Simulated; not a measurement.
**C2H7In: a barrier at many levels of theory**

How high is the barrier of this step (In1–C4 formed, C2–H3 formed, In1–C2 broken, H3–C4 broken), and how far do cheaper methods land from CCSD(T)?

Computed with an electronic-structure code, Gaussian basis. Level: single points in def2-TZVPP on PBE0-D4/def2-TZVP structures.

Levels: SPW92, PBE-D4, BLYP-D4, r2SCAN-D4, B97M-V, PBE0-D4, B3LYP-D4, r2SCAN0-D4, BHLYP-D4, CAM-B3LYP-D4, wB97X-V, wB97M-V, B2PLYP, PBE-QIDH, RPA on PBE, Hartree-Fock, MP2, CCSD, CCSD(T). The reference is CCSD(T) at the basis limit, from triple and quadruple zeta. Zero-point energies come from PBE0-D4 vibrations.

Cores are frozen in the correlated methods. Filled d shells of the heavier atoms are correlated. Core potentials replace the inner electrons past krypton, and spin-orbit coupling is left out. B3LYP uses VWN-RPA correlation. B2PLYP carries no dispersion term here.

80 further runs of the same task are left out: 80 set aside as unsound or not needed.

## Step 1: The three structures

Charge 0, multiplicity 1. The folders r, ts and p hold the start, the saddle and the end; their coordinates stand in the first inputs.

```
  pair  r (Å)  ts (Å)  p (Å)
In1–C4  3.626   2.524  2.241
 C2–H3  3.015   1.461  1.090
In1–C2  2.241   2.524  3.624
 H3–C4  1.090   1.460  3.012
```

## Step 2: SPW92/def2-TZVPP

Input file r/in.yaml:

```yaml
crystal:
  periodic: [false, false, false]
  atoms:
    - {symbol: In, position_ang: [1.773542, 0.585053, 1.239345]}
    - {symbol: C, position_ang: [1.086007, 1.518284, -0.678055]}
    - {symbol: H, position_ang: [-1.019336, -0.580698, -0.174029]}
    - {symbol: C, position_ang: [-1.149166, -1.428988, 0.498310]}
    - {symbol: H, position_ang: [0.081074, 1.943618, -0.577868]}
    - {symbol: H, position_ang: [1.758375, 2.327178, -0.984982]}
    - {symbol: H, position_ang: [1.057565, 0.784189, -1.491121]}
    - {symbol: H, position_ang: [-0.314435, -2.121637, 0.384743]}
    - {symbol: H, position_ang: [-1.196228, -1.083073, 1.531704]}
    - {symbol: H, position_ang: [-2.077499, -1.943830, 0.252153]}
basis:
  gaussian: {orbitals: def2-TZVPP}
hamiltonian: {xc: lda}
```

Input file ts/in.yaml:

```yaml
crystal:
  periodic: [false, false, false]
  atoms:
    - {symbol: In, position_ang: [1.208240, 0.203438, 1.536021]}
    - {symbol: C, position_ang: [0.557828, 1.148919, -0.711657]}
    - {symbol: H, position_ang: [-0.019894, -0.001418, -0.021538]}
    - {symbol: C, position_ang: [-0.674633, -1.168012, 0.564304]}
    - {symbol: H, position_ang: [0.366072, 2.175141, -0.382611]}
    - {symbol: H, position_ang: [1.553562, 1.118356, -1.165209]}
    - {symbol: H, position_ang: [-0.161543, 0.931693, -1.510754]}
    - {symbol: H, position_ang: [-0.175956, -2.141834, 0.599041]}
    - {symbol: H, position_ang: [-1.347386, -1.100295, 1.425017]}
    - {symbol: H, position_ang: [-1.306389, -1.165887, -0.332414]}
basis:
  gaussian: {orbitals: def2-TZVPP}
hamiltonian: {xc: lda}
```

Input file p/in.yaml:

```yaml
crystal:
  periodic: [false, false, false]
  atoms:
    - {symbol: In, position_ang: [0.826946, -0.146285, 2.075984]}
    - {symbol: C, position_ang: [0.578929, 1.335586, -1.221389]}
    - {symbol: H, position_ang: [-0.002164, 0.420673, -1.103984]}
    - {symbol: C, position_ang: [-0.724602, -1.460599, 1.134704]}
    - {symbol: H, position_ang: [0.202615, 2.102249, -0.543120]}
    - {symbol: H, position_ang: [1.629705, 1.141113, -1.002996]}
    - {symbol: H, position_ang: [0.487529, 1.690226, -2.247855]}
    - {symbol: H, position_ang: [-0.325581, -1.985265, 0.259185]}
    - {symbol: H, position_ang: [-1.079507, -2.218599, 1.842049]}
    - {symbol: H, position_ang: [-1.593969, -0.878999, 0.807623]}
basis:
  gaussian: {orbitals: def2-TZVPP}
hamiltonian: {xc: lda}
```

Each run has its own folder and the same command.

On the command line:

```
dft run in.yaml --threads 4 --pin off --events-out ev --progress --plain --max-ram 9574MiB
```

After this run come: PBE-D4/def2-TZVPP; BLYP-D4/def2-TZVPP; r2SCAN-D4/def2-TZVPP; B97M-V/def2-TZVPP; PBE0-D4/def2-TZVPP; B3LYP-D4/def2-TZVPP; r2SCAN0-D4/def2-TZVPP; BHLYP-D4/def2-TZVPP; CAM-B3LYP-D4/def2-TZVPP; wB97X-V/def2-TZVPP; wB97M-V/def2-TZVPP; B2PLYP/def2-TZVPP; PBE-QIDH/def2-TZVPP; RPA on PBE/def2-TZVPP; CCSD(T)/def2-TZVPP; MP2/def2-QZVPP; SPW92/def2-SVP; PBE-D4/def2-SVP; PBE0-D4/def2-SVP; wB97M-V/def2-SVP; CCSD(T)/def2-SVP; Vibrations of the start structure; Vibrations of the end structure.

Q: Predict the outcome of this session. Wanted: barrier, CCSD(T)/CBS; reverse barrier, CCSD(T)/CBS; step energy, CCSD(T)/CBS; barrier with zero-point energy; step energy with zero-point energy; imaginary mode at the saddle; largest T1 diagnostic.

The runs gave:

| quantity | value |
| --- | --- |
| barrier, CCSD(T)/CBS | 173.4 kJ/mol |
| reverse barrier, CCSD(T)/CBS | 173.4 kJ/mol |
| step energy, CCSD(T)/CBS | 0.0 kJ/mol |
| barrier with zero-point energy | 164.8 kJ/mol |
| step energy with zero-point energy | -0.0 kJ/mol |
| imaginary mode at the saddle | 1604i cm⁻¹ |
| largest T1 diagnostic | 0.014 |

**Reading.** B3LYP-D4 is the best functional here (+1.0 kJ/mol from CCSD(T)/CBS); SPW92 is the worst (-63.3 kJ/mol). Mean unsigned error by rung: LDA 63.3, GGA 20.4, meta-GGA 12.9, hybrid 11.1, range-separated hybrid 5.5, double hybrid 2.8 kJ/mol. PBE-D4 gives a barrier 30.2 kJ/mol too low, outside chemical accuracy (1 kcal/mol, 4.2 kJ/mol). Every functional without exact exchange puts the barrier too low, the usual mark of self-interaction error, which favours the spread-out density of a saddle. The barrier rises with the share of exact exchange, from BLYP-D4 through B3LYP-D4 to BHLYP-D4 (-10.6, +1.0, +22.5 kJ/mol). Hartree-Fock, with no correlation, is off by +75.2 kJ/mol. Zero-point motion lowers the barrier by 8.6 kJ/mol.

Run times: 151 of the runs behind this (inputs of 5 to 10 atoms) took 0.15 to 86 s of wall time each (median 1.6 s), on 4 threads of Arm Neoverse V1. Of these: PBE-D4/def2-TZVPP (7 runs, 5 to 10 atoms), 0.2 to 1.5 s each; PBE0-D4/def2-SVP (5 runs, 10 atoms), 0.65 to 55 s each; r2SCAN0-D4/def2-TZVPP (7 runs, 5 to 10 atoms), 0.55 to 3.3 s each; B97M-V/def2-TZVPP (7 runs, 5 to 10 atoms), 0.85 to 7 s each; CCSD(T)/def2-TZVPP (7 runs, 5 to 10 atoms), 0.45 to 68 s each; PBE0-D4/def2-TZVP (2 runs, 10 atoms), 71 to 77 s each. This isn't a like-for-like benchmark. The hosts were shared with other jobs. The program was a development build.
